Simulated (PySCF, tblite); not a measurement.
# C8H11P: changes of charge, electronic excitations, part 2 of 3

tblite 0.8.0 and PySCF 2.14.0. Atoms count from 0. Earlier steps stand in the parts before.

### 10 Single point (C₈H₁₁P): wB97X-D3(BJ)/ma-def2-SVP

Geometry: PBE0-D3(BJ)/def2-SVP, that of another charge or spin state.

What the job is given:

```
{"job": {"kind": "sp", "xc": "wB97X", "basis": "ma-def2-SVP", "d3": "d3bj", "grid": 2}, "charge": 0, "multiplicity": 1}
C     -1.971434    -1.789369     0.941494
P     -1.193036    -0.199220     1.278646
C     -2.347657     1.171211     1.084348
C      0.338930     0.038316     0.444614
C      1.138583    -1.077128     0.107467
C      2.363754    -0.880963    -0.510350
C      2.813642     0.415749    -0.779537
C      2.035953     1.524719    -0.430869
C      0.808613     1.346227     0.188124
H     -2.887818    -1.866887     1.544309
H     -1.299460    -2.612269     1.222425
H     -2.225163    -1.867758    -0.128772
H     -1.904106     2.104025     1.459193
H     -3.251625     0.955168     1.672016
H     -2.617539     1.289624     0.021683
H      0.801233    -2.094057     0.318196
H      2.977301    -1.741724    -0.783304
H      3.783019     0.563817    -1.260929
H      2.394284     2.534036    -0.642537
H      0.213723     2.220319     0.460466
```

Standard output:

```text
coarse grid: 17136 points
cycle   1  E = -652.5631311471  dE =  1.724e+00  |g| = 2.679e-01  |ddm| = 8.883e+00
cycle   2  E = -652.5913895503  dE = -2.826e-02  |g| = 9.127e-02  |ddm| = 1.741e+00
cycle   3  E = -652.5935044479  dE = -2.115e-03  |g| = 5.070e-02  |ddm| = 5.124e-01
cycle   4  E = -652.5942235288  dE = -7.191e-04  |g| = 1.325e-02  |ddm| = 2.354e-01
cycle   5  E = -652.5942780027  dE = -5.447e-05  |g| = 3.667e-03  |ddm| = 4.320e-02
cycle   6  E = -652.5942847772  dE = -6.774e-06  |g| = 1.179e-03  |ddm| = 1.942e-02
final grid: 160688 points
cycle   7  E = -652.6706864551  dE = -2.049e-05  |g| = 2.967e-03  |ddm| = 1.389e-01
cycle   8  E = -652.6706878446  dE = -1.389e-06  |g| = 2.094e-03  |ddm| = 2.489e-02
cycle   9  E = -652.6706889821  dE = -1.137e-06  |g| = 2.219e-04  |ddm| = 6.878e-03
cycle  10  E = -652.6706890064  dE = -2.434e-08  |g| = 1.652e-04  |ddm| = 1.913e-03
cycle  11  E = -652.6706890171  dE = -1.067e-08  |g| = 3.525e-05  |ddm| = 5.640e-04
cycle  12  E = -652.6706890191  dE = -1.971e-09  |g| = 1.874e-05  |ddm| = 3.816e-04
converged SCF energy = -652.6706890191
```

It took 23 s on 1 thread of Arm Neoverse V1, shared host; peak memory 1.1 GiB.

### 11 Single point (C₈H₁₁P+ (doublet), C[P+](C)c1ccccc1): wB97X-D3(BJ)/ma-def2-SVP

Geometry: PBE0-D3(BJ)/def2-SVP.

The job, as its differences from that of step 10:

```diff
@@ -1,2 +1,2 @@
-{"job": {"kind": "sp", "xc": "wB97X", "basis": "ma-def2-SVP", "d3": "d3bj", "grid": 2}, "charge": 0, "multiplicity": 1}
+{"job": {"kind": "sp", "xc": "wB97X", "basis": "ma-def2-SVP", "d3": "d3bj", "grid": 2}, "charge": 1, "multiplicity": 2}
 C     -1.971434    -1.789369     0.941494
```

Standard output:

```text
final grid: 160688 points
cycle   1  E = -652.4065277025  dE = -2.529e-02  |g| = 1.459e-01  |ddm| = 1.586e+00
cycle   2  E = -652.4116602276  dE = -5.133e-03  |g| = 1.213e-01  |ddm| = 9.028e-01
cycle   3  E = -652.4201216788  dE = -8.461e-03  |g| = 2.150e-02  |ddm| = 3.708e-01
cycle   4  E = -652.4204752211  dE = -3.535e-04  |g| = 6.829e-03  |ddm| = 6.952e-02
cycle   5  E = -652.4206505852  dE = -1.754e-04  |g| = 3.833e-03  |ddm| = 6.376e-02
cycle   6  E = -652.4206878254  dE = -3.724e-05  |g| = 1.861e-03  |ddm| = 2.738e-02
cycle   7  E = -652.4207041602  dE = -1.633e-05  |g| = 8.980e-04  |ddm| = 1.644e-02
cycle   8  E = -652.4207081628  dE = -4.003e-06  |g| = 4.583e-04  |ddm| = 6.651e-03
cycle   9  E = -652.4207094401  dE = -1.277e-06  |g| = 3.013e-04  |ddm| = 3.489e-03
cycle  10  E = -652.4207098242  dE = -3.842e-07  |g| = 1.729e-04  |ddm| = 2.166e-03
cycle  11  E = -652.4207100366  dE = -2.123e-07  |g| = 9.326e-05  |ddm| = 1.738e-03
cycle  12  E = -652.4207100917  dE = -5.517e-08  |g| = 4.668e-05  |ddm| = 1.133e-03
cycle  13  E = -652.4207101001  dE = -8.392e-09  |g| = 2.330e-05  |ddm| = 4.651e-04
converged SCF energy = -652.4207101001
```

Wall time 50 s (1 thread of Arm Neoverse V1, shared host); peak memory 1.3 GiB.

### 12 Single point (C8H11P): wB97X-D3(BJ)/ma-def2-SVP in dichloromethane

Geometry: PBE0-D3(BJ)/def2-SVP.

What the job is given:

```
{"job": {"kind": "sp", "xc": "wB97X", "basis": "ma-def2-SVP", "d3": "d3bj", "grid": 2, "solvent": "dichloromethane"}, "charge": 0, "multiplicity": 1}
C     -1.889948    -1.718868     0.852453
P     -1.154355    -0.237083     1.680899
C     -2.286152     1.065683     1.014913
C      0.338809     0.031989     0.641777
C      1.136303    -1.050552     0.240502
C      2.314054    -0.847338    -0.475188
C      2.726376     0.443974    -0.799973
C      1.949710     1.529634    -0.399198
C      0.771126     1.326016     0.315669
H     -2.910206    -1.856913     1.241405
H     -1.320380    -2.622461     1.112799
H     -1.929121    -1.619648    -0.243602
H     -1.986214     2.057254     1.382967
H     -3.297162     0.869306     1.402917
H     -2.316962     1.082076    -0.085865
H      0.837232    -2.072489     0.485759
H      2.914153    -1.707541    -0.782290
H      3.649778     0.603425    -1.361407
H      2.262079     2.547488    -0.645715
H      0.182046     2.194332     0.619874
```

Standard output:

```text
final grid: 160688 points
cycle   1  E = -652.7039950793  dE = -6.520e-04  |g| = 1.349e-02  |ddm| = 9.962e-01
cycle   2  E = -652.7040750044  dE = -7.993e-05  |g| = 7.541e-03  |ddm| = 2.416e-01
cycle   3  E = -652.7040948658  dE = -1.986e-05  |g| = 2.271e-03  |ddm| = 4.839e-02
cycle   4  E = -652.7040995045  dE = -4.639e-06  |g| = 9.682e-04  |ddm| = 4.700e-02
cycle   5  E = -652.7040999472  dE = -4.427e-07  |g| = 2.755e-04  |ddm| = 7.412e-03
cycle   6  E = -652.7040999931  dE = -4.587e-08  |g| = 8.991e-05  |ddm| = 2.002e-03
cycle   7  E = -652.7041000002  dE = -7.171e-09  |g| = 2.473e-05  |ddm| = 1.140e-03
converged SCF energy = -652.7041000002
```

Run time: 22 s. Hardware: 1 thread of Arm Neoverse V1, shared host; peak memory 1.4 GiB.

### 13 Single point (C₈H₁₁P+ (doublet), C[P+](C)c1ccccc1): wB97X-D3(BJ)/ma-def2-SVP in dichloromethane

Geometry: PBE0-D3(BJ)/def2-SVP.

What the job is given:

```
{"job": {"kind": "sp", "xc": "wB97X", "basis": "ma-def2-SVP", "d3": "d3bj", "grid": 2, "solvent": "dichloromethane"}, "charge": 1, "multiplicity": 2}
C     -1.971434    -1.789369     0.941494
P     -1.193036    -0.199220     1.278646
C     -2.347657     1.171211     1.084348
C      0.338930     0.038316     0.444614
C      1.138583    -1.077128     0.107467
C      2.363754    -0.880963    -0.510350
C      2.813642     0.415749    -0.779537
C      2.035953     1.524719    -0.430869
C      0.808613     1.346227     0.188124
H     -2.887818    -1.866887     1.544309
H     -1.299460    -2.612269     1.222425
H     -2.225163    -1.867758    -0.128772
H     -1.904106     2.104025     1.459193
H     -3.251625     0.955168     1.672016
H     -2.617539     1.289624     0.021683
H      0.801233    -2.094057     0.318196
H      2.977301    -1.741724    -0.783304
H      3.783019     0.563817    -1.260929
H      2.394284     2.534036    -0.642537
H      0.213723     2.220319     0.460466
```

Standard output:

```text
final grid: 160688 points
cycle   1  E = -652.4940394661  dE = -1.137e-03  |g| = 1.782e-02  |ddm| = 7.528e-01
cycle   2  E = -652.4942263084  dE = -1.868e-04  |g| = 1.194e-02  |ddm| = 2.129e-01
cycle   3  E = -652.4943316556  dE = -1.053e-04  |g| = 3.501e-03  |ddm| = 3.288e-02
cycle   4  E = -652.4943604275  dE = -2.877e-05  |g| = 1.973e-03  |ddm| = 3.343e-02
cycle   5  E = -652.4943708483  dE = -1.042e-05  |g| = 7.794e-04  |ddm| = 1.736e-02
cycle   6  E = -652.4943744384  dE = -3.590e-06  |g| = 3.770e-04  |ddm| = 1.011e-02
cycle   7  E = -652.4943750070  dE = -5.686e-07  |g| = 1.811e-04  |ddm| = 3.583e-03
cycle   8  E = -652.4943751801  dE = -1.731e-07  |g| = 1.203e-04  |ddm| = 1.605e-03
cycle   9  E = -652.4943752583  dE = -7.816e-08  |g| = 8.114e-05  |ddm| = 8.622e-04
cycle  10  E = -652.4943753022  dE = -4.394e-08  |g| = 4.055e-05  |ddm| = 7.111e-04
cycle  11  E = -652.4943753135  dE = -1.127e-08  |g| = 1.338e-05  |ddm| = 5.062e-04
cycle  12  E = -652.4943753142  dE = -6.796e-10  |g| = 7.136e-06  |ddm| = 1.154e-04
converged SCF energy = -652.4943753142
```

Run time: 48 s. Hardware: 1 thread of Arm Neoverse V1, shared host; peak memory 1.3 GiB.

### 14 Changes of charge: wB97X-D3(BJ)/ma-def2-SVP

This step combines the energies above: geometries from PBE0-D3(BJ)/def2-SVP, zero-point and thermal terms from GFN2-xTB.

What the job is given:

```
{"job": {"kind": "rx", "dirs": [1], "geom": {"xc": "PBE0", "basis": "def2-SVP", "d3": "d3bj", "grid": 1}, "level": {"xc": "wB97X", "basis": "ma-def2-SVP", "d3": "d3bj", "solvents": ["dichloromethane"]}}, "charge": 0, "multiplicity": 1}
C     -1.889948    -1.718868     0.852453
P     -1.154355    -0.237083     1.680899
C     -2.286152     1.065683     1.014913
C      0.338809     0.031989     0.641777
C      1.136303    -1.050552     0.240502
C      2.314054    -0.847338    -0.475188
C      2.726376     0.443974    -0.799973
C      1.949710     1.529634    -0.399198
C      0.771126     1.326016     0.315669
H     -2.910206    -1.856913     1.241405
H     -1.320380    -2.622461     1.112799
H     -1.929121    -1.619648    -0.243602
H     -1.986214     2.057254     1.382967
H     -3.297162     0.869306     1.402917
H     -2.316962     1.082076    -0.085865
H      0.837232    -2.072489     0.485759
H      2.914153    -1.707541    -0.782290
H      3.649778     0.603425    -1.361407
H      2.262079     2.547488    -0.645715
H      0.182046     2.194332     0.619874
```

Output (the driver's rows laid out field by field):

```text
ionisation and electron attachment, wB97X-D3(BJ)/ma-def2-SVP // PBE0-D3(BJ)/def2-SVP

row 1
  change                  oxidation
  charge                  1
  multiplicity            2
  vertical_ev             8.1511
  vertical_s2             0.771
  formula                 C8H11P
  smiles                  C[P+](C)c1ccccc1
  kept                    yes
  pieces                  1
  point_group             Cs
  adiabatic_electronic_ev 7.5289
  adiabatic_ev            7.4847
  free_energy_ev          7.4596
  s2                      0.77
  bonds_moved             1 3 1.839 1.76; 0 1 1.85 1.802; 1 2 1.85 1.802; 3 8 1.403 1.413
  spin_on                 1 P 0.723; 6 C 0.144; 4 C 0.112; 8 C 0.112
  charge_moved            1 P 0.467
  vertical_back_ev        6.8023
  relaxation_parent_ev    0.7266
  relaxation_ion_ev       0.6221
  reorganisation_ev       1.3487
  solution                solvent dichloromethane, absolute_potential_v 5.6376, solvation_parent_kj -17.61, solvation_ion_kj -193.41
```

It took 9.1 min on 1 thread of Arm Neoverse V1, shared host; peak memory 1.3 GiB.

Energy taken up on oxidation, or given off on reduction (eV; adiabatic with zero-point energy):

| change | product | vertical | adiabatic | free energy | reorganisation | ⟨S²⟩ |
| --- | --- | --- | --- | --- | --- | --- |
| oxidation (multiplicity 2) | C[P+](C)c1ccccc1 | 8.15 | 7.48 | 7.46 | 1.35 | 0.77 |

On oxidation to multiplicity 2 charge changes most on P1 (+0.47 e); the spin sits on P1 (0.72), C6 (0.14), C4 (0.11); the bond P1–C3 goes from 1.839 to 1.760 Å; the absolute potential is 5.64 V in dichloromethane.

### 15 Electronic excitations: TDDFT B3LYP/def2-SVPD

The job, as its differences from that of step 14:

```diff
@@ -1,2 +1,2 @@
-{"job": {"kind": "rx", "dirs": [1], "geom": {"xc": "PBE0", "basis": "def2-SVP", "d3": "d3bj", "grid": 1}, "level": {"xc": "wB97X", "basis": "ma-def2-SVP", "d3": "d3bj", "solvents": ["dichloromethane"]}}, "charge": 0, "multiplicity": 1}
+{"job": {"kind": "uv", "xc": "B3LYP", "basis": "def2-SVPD", "nstates": 6, "ntriplets": 0}, "charge": 0, "multiplicity": 1}
 C     -1.889948    -1.718868     0.852453
```

Method: TDDFT B3LYP/def2-SVPD, vertical, gas phase, core orbitals frozen in the response.

Standard output:

```text
coarse grid: 17136 points
cycle   1  E = -652.3675456957  dE =  9.863e-01  |g| = 4.847e-01  |ddm| = 2.010e+01
cycle   2  E = -652.3407915020  dE =  2.675e-02  |g| = 5.826e-01  |ddm| = 4.747e+00
cycle   3  E = -652.4341534077  dE = -9.336e-02  |g| = 4.307e-02  |ddm| = 2.548e+00
cycle   4  E = -652.4345347914  dE = -3.814e-04  |g| = 2.476e-02  |ddm| = 5.247e-01
cycle   5  E = -652.4346717336  dE = -1.369e-04  |g| = 1.198e-02  |ddm| = 1.104e-01
cycle   6  E = -652.4347109659  dE = -3.923e-05  |g| = 2.749e-03  |ddm| = 7.369e-02
cycle   7  E = -652.4347132640  dE = -2.298e-06  |g| = 3.830e-04  |ddm| = 1.252e-02
final grid: 160688 points
cycle   8  E = -652.5368705749  dE = -6.236e-05  |g| = 5.885e-03  |ddm| = 4.318e-01
cycle   9  E = -652.5368664964  dE =  4.078e-06  |g| = 7.148e-03  |ddm| = 4.608e-02
cycle  10  E = -652.5368802286  dE = -1.373e-05  |g| = 5.452e-04  |ddm| = 3.128e-02
cycle  11  E = -652.5368802984  dE = -6.984e-08  |g| = 2.687e-04  |ddm| = 3.325e-03
cycle  12  E = -652.5368803147  dE = -1.628e-08  |g| = 1.227e-04  |ddm| = 1.059e-03
cycle  13  E = -652.5368803191  dE = -4.448e-09  |g| = 2.469e-05  |ddm| = 8.284e-04
cycle  14  E = -652.5368803193  dE = -1.701e-10  |g| = 5.488e-06  |ddm| = 1.657e-04
converged SCF energy = -652.5368803193

Static polarisability (au): isotropic 123.131, principal 83.746 125.557 160.090

Singlet excitations
state   eV       nm        f      main configurations
  1   4.6665    265.7   0.00170   H->L+1 0.91, H-1->L 0.08
  2   4.8231    257.1   0.21959   H->L 0.94
  3   5.6272    220.3   0.00379   H-1->L 0.50, H-2->L+1 0.42
  4   5.7524    215.5   0.00465   H->L+2 0.97
  5   5.9297    209.1   0.05081   H->L+3 0.95
  6   6.1239    202.5   0.00856   H-2->L 0.50, H-1->L+1 0.44
```

Run time: 67 s. Hardware: 1 thread of Arm Neoverse V1, shared host; peak memory 1.1 GiB.

Frontier orbitals and where they lie:

| orbital | eV | atoms |
| --- | --- | --- |
| HOMO−3 | -8.98 | C3 18 %, P1 18 %, C2 8 % |
| HOMO−2 | -7.48 | C3 23 %, C6 18 %, P1 15 % |
| HOMO−1 | -7.12 | C8 20 %, C4 20 %, C5 20 % |
| HOMO | -6.00 | P1 46 %, C3 10 %, C0 8 % |
| LUMO | -0.62 | C3 20 %, C6 20 %, C4 11 % |
| LUMO+1 | -0.53 | C5 19 %, C8 18 %, C7 17 % |
| LUMO+2 | 0.48 | C2 12 %, C0 12 %, H12 6 % |

With each of the 6 states as a Gaussian band of 0.4 eV half-width at 1/e, the curve within the window shown has maxima at 257 nm (ε 9,000), 209 nm (ε 2,600) L/(mol cm). Beyond the last state computed it falls off for lack of states. The curve at chosen wavelengths:

```tsv
nm	ε (L/mol/cm)
193	659
197	1229
202	2021
206	2463
211	2541
215	2256
220	1746
224	1477
229	1617
233	2245
237	3340
242	5166
246	6697
251	8228
255	8868
260	8794
264	8110
268	7046
273	5478
277	4240
282	2895
286	2041
291	1255
295	821
300	464
304	286
```

Ground-state properties from the same run:

| property | computed |
| --- | --- |
| dipole moment (D) | 1.21 |
| polarisability (Å³) | 18.25 |
| HOMO–LUMO gap (eV) | 5.37 |
| −ε(HOMO) (eV) | 6.00 |

### 16 Spectra of the species

The job, as its differences from that of step 15:

```diff
@@ -1,2 +1,2 @@
-{"job": {"kind": "uv", "xc": "B3LYP", "basis": "def2-SVPD", "nstates": 6, "ntriplets": 0}, "charge": 0, "multiplicity": 1}
+{"job": {"kind": "rx", "dirs": [1], "geom": {"xc": "PBE0", "basis": "def2-SVP", "d3": "d3bj", "grid": 1}, "level": {"xc": "wB97X", "basis": "ma-def2-SVP", "d3": "d3bj", "solvents": ["dichloromethane"]}, "spectra": true}, "charge": 0, "multiplicity": 1}
 C     -1.889948    -1.718868     0.852453
```

Standard output:

```text
uv CP(C)c1ccccc1 +0: TDDFT B3LYP/def2-SVPD, vertical, gas phase, core orbitals frozen in the response
```

Wall time 67 s (1 thread of Arm Neoverse V1, shared host); peak memory 1.1 GiB.

This step only lists the spectra that were run on the species above.

### 17 Single point (C8H11P): wB97X-D3(BJ)/aug-pcseg-1

Geometry: PBE0-D3(BJ)/def2-SVP.

The job, as its differences from that of step 16:

```diff
@@ -1,2 +1,2 @@
-{"job": {"kind": "rx", "dirs": [1], "geom": {"xc": "PBE0", "basis": "def2-SVP", "d3": "d3bj", "grid": 1}, "level": {"xc": "wB97X", "basis": "ma-def2-SVP", "d3": "d3bj", "solvents": ["dichloromethane"]}, "spectra": true}, "charge": 0, "multiplicity": 1}
+{"job": {"kind": "sp", "xc": "wB97X", "basis": "aug-pcseg-1", "d3": "d3bj", "grid": 2, "scf": {"damp": 0.5}}, "charge": 0, "multiplicity": 1}
 C     -1.889948    -1.718868     0.852453
```

Standard output:

```text
damping 0.50 in the first 6 cycles
final grid: 160688 points
cycle   1  E = -652.9211376882  dE =  1.627e+00  |g| = 2.604e-01  |ddm| = 2.006e+01
cycle   2  E = -652.9407378208  dE = -1.960e-02  |g| = 1.372e-01  |ddm| = 2.344e+00
cycle   3  E = -652.9465805857  dE = -5.843e-03  |g| = 8.049e-02  |ddm| = 1.098e+00
cycle   4  E = -652.9486615347  dE = -2.081e-03  |g| = 4.802e-02  |ddm| = 6.099e-01
cycle   5  E = -652.9494305442  dE = -7.690e-04  |g| = 2.895e-02  |ddm| = 3.555e-01
cycle   6  E = -652.9498754736  dE = -4.449e-04  |g| = 6.628e-03  |ddm| = 4.196e-01
cycle   7  E = -652.9499055142  dE = -3.004e-05  |g| = 1.825e-03  |ddm| = 9.200e-02
cycle   8  E = -652.9499086735  dE = -3.159e-06  |g| = 2.404e-04  |ddm| = 3.174e-02
cycle   9  E = -652.9499087478  dE = -7.432e-08  |g| = 9.331e-05  |ddm| = 4.040e-03
cycle  10  E = -652.9499087526  dE = -4.753e-09  |g| = 2.723e-05  |ddm| = 1.136e-03
converged SCF energy = -652.9499087526
```

Run time: 46 s. Hardware: 1 thread of Arm Neoverse V1, shared host; peak memory 1.7 GiB.

### 18 Single point (C₈H₁₁P+ (doublet)): wB97X-D3(BJ)/aug-pcseg-1

Geometry: PBE0-D3(BJ)/def2-SVP, that of another charge or spin state.

The job, as its differences from that of step 17:

```diff
@@ -1,2 +1,2 @@
-{"job": {"kind": "sp", "xc": "wB97X", "basis": "aug-pcseg-1", "d3": "d3bj", "grid": 2, "scf": {"damp": 0.5}}, "charge": 0, "multiplicity": 1}
+{"job": {"kind": "sp", "xc": "wB97X", "basis": "aug-pcseg-1", "d3": "d3bj", "grid": 2, "scf": {"damp": 0.5}}, "charge": 1, "multiplicity": 2}
 C     -1.889948    -1.718868     0.852453
```

Standard output:

```text
damping 0.50 in the first 6 cycles
final grid: 160688 points
cycle   1  E = -652.5996071326  dE =  1.949e+00  |g| = 2.445e-01  |ddm| = 1.412e+01
cycle   2  E = -652.6380150555  dE = -3.841e-02  |g| = 1.114e-01  |ddm| = 1.932e+00
cycle   3  E = -652.6464454481  dE = -8.430e-03  |g| = 6.416e-02  |ddm| = 1.086e+00
cycle   4  E = -652.6494584261  dE = -3.013e-03  |g| = 3.921e-02  |ddm| = 5.932e-01
cycle   5  E = -652.6506913103  dE = -1.233e-03  |g| = 2.474e-02  |ddm| = 3.469e-01
cycle   6  E = -652.6515891644  dE = -8.979e-04  |g| = 8.666e-03  |ddm| = 4.082e-01
cycle   7  E = -652.6517889671  dE = -1.998e-04  |g| = 5.035e-03  |ddm| = 1.141e-01
cycle   8  E = -652.6519206407  dE = -1.317e-04  |g| = 2.647e-03  |ddm| = 9.870e-02
cycle   9  E = -652.6519740032  dE = -5.336e-05  |g| = 2.050e-03  |ddm| = 6.555e-02
cycle  10  E = -652.6519901398  dE = -1.614e-05  |g| = 8.630e-04  |ddm| = 3.597e-02
cycle  11  E = -652.6519961241  dE = -5.984e-06  |g| = 4.363e-04  |ddm| = 2.718e-02
cycle  12  E = -652.6519969561  dE = -8.320e-07  |g| = 2.799e-04  |ddm| = 7.539e-03
cycle  13  E = -652.6519972592  dE = -3.031e-07  |g| = 1.638e-04  |ddm| = 4.658e-03
cycle  14  E = -652.6519974596  dE = -2.005e-07  |g| = 1.153e-04  |ddm| = 3.492e-03
cycle  15  E = -652.6519975670  dE = -1.074e-07  |g| = 5.624e-05  |ddm| = 3.198e-03
cycle  16  E = -652.6519975925  dE = -2.552e-08  |g| = 2.770e-05  |ddm| = 1.705e-03
cycle  17  E = -652.6519975968  dE = -4.316e-09  |g| = 1.069e-05  |ddm| = 9.180e-04
converged SCF energy = -652.6519975968
```

Wall time 2.3 min (1 thread of Arm Neoverse V1, shared host); peak memory 1.7 GiB.

### 19 Single point (C₈H₁₁P): wB97X-D3(BJ)/aug-pcseg-1

Geometry: PBE0-D3(BJ)/def2-SVP, that of another charge or spin state.

What the job is given:

```
{"job": {"kind": "sp", "xc": "wB97X", "basis": "aug-pcseg-1", "d3": "d3bj", "grid": 2, "scf": {"damp": 0.5}}, "charge": 0, "multiplicity": 1}
C     -1.971434    -1.789369     0.941494
P     -1.193036    -0.199220     1.278646
C     -2.347657     1.171211     1.084348
C      0.338930     0.038316     0.444614
C      1.138583    -1.077128     0.107467
C      2.363754    -0.880963    -0.510350
C      2.813642     0.415749    -0.779537
C      2.035953     1.524719    -0.430869
C      0.808613     1.346227     0.188124
H     -2.887818    -1.866887     1.544309
H     -1.299460    -2.612269     1.222425
H     -2.225163    -1.867758    -0.128772
H     -1.904106     2.104025     1.459193
H     -3.251625     0.955168     1.672016
H     -2.617539     1.289624     0.021683
H      0.801233    -2.094057     0.318196
H      2.977301    -1.741724    -0.783304
H      3.783019     0.563817    -1.260929
H      2.394284     2.534036    -0.642537
H      0.213723     2.220319     0.460466
```

Standard output:

```text
damping 0.50 in the first 6 cycles
final grid: 160688 points
cycle   1  E = -652.8914940456  dE =  1.802e+00  |g| = 2.688e-01  |ddm| = 2.013e+01
cycle   2  E = -652.9131743629  dE = -2.168e-02  |g| = 1.403e-01  |ddm| = 2.764e+00
cycle   3  E = -652.9193294630  dE = -6.155e-03  |g| = 8.187e-02  |ddm| = 1.178e+00
cycle   4  E = -652.9214898948  dE = -2.160e-03  |g| = 4.869e-02  |ddm| = 6.518e-01
cycle   5  E = -652.9222837289  dE = -7.938e-04  |g| = 2.928e-02  |ddm| = 3.822e-01
cycle   6  E = -652.9227420422  dE = -4.583e-04  |g| = 6.690e-03  |ddm| = 4.551e-01
cycle   7  E = -652.9227741668  dE = -3.212e-05  |g| = 1.904e-03  |ddm| = 1.046e-01
cycle   8  E = -652.9227781955  dE = -4.029e-06  |g| = 3.410e-04  |ddm| = 3.709e-02
cycle   9  E = -652.9227784111  dE = -2.156e-07  |g| = 1.335e-04  |ddm| = 6.968e-03
cycle  10  E = -652.9227784273  dE = -1.628e-08  |g| = 5.379e-05  |ddm| = 2.143e-03
cycle  11  E = -652.9227784299  dE = -2.607e-09  |g| = 2.249e-05  |ddm| = 8.623e-04
converged SCF energy = -652.9227784299
```

Run time: 46 s. Hardware: 1 thread of Arm Neoverse V1, shared host; peak memory 1.8 GiB.

(Part 2 of 3 ends here.)
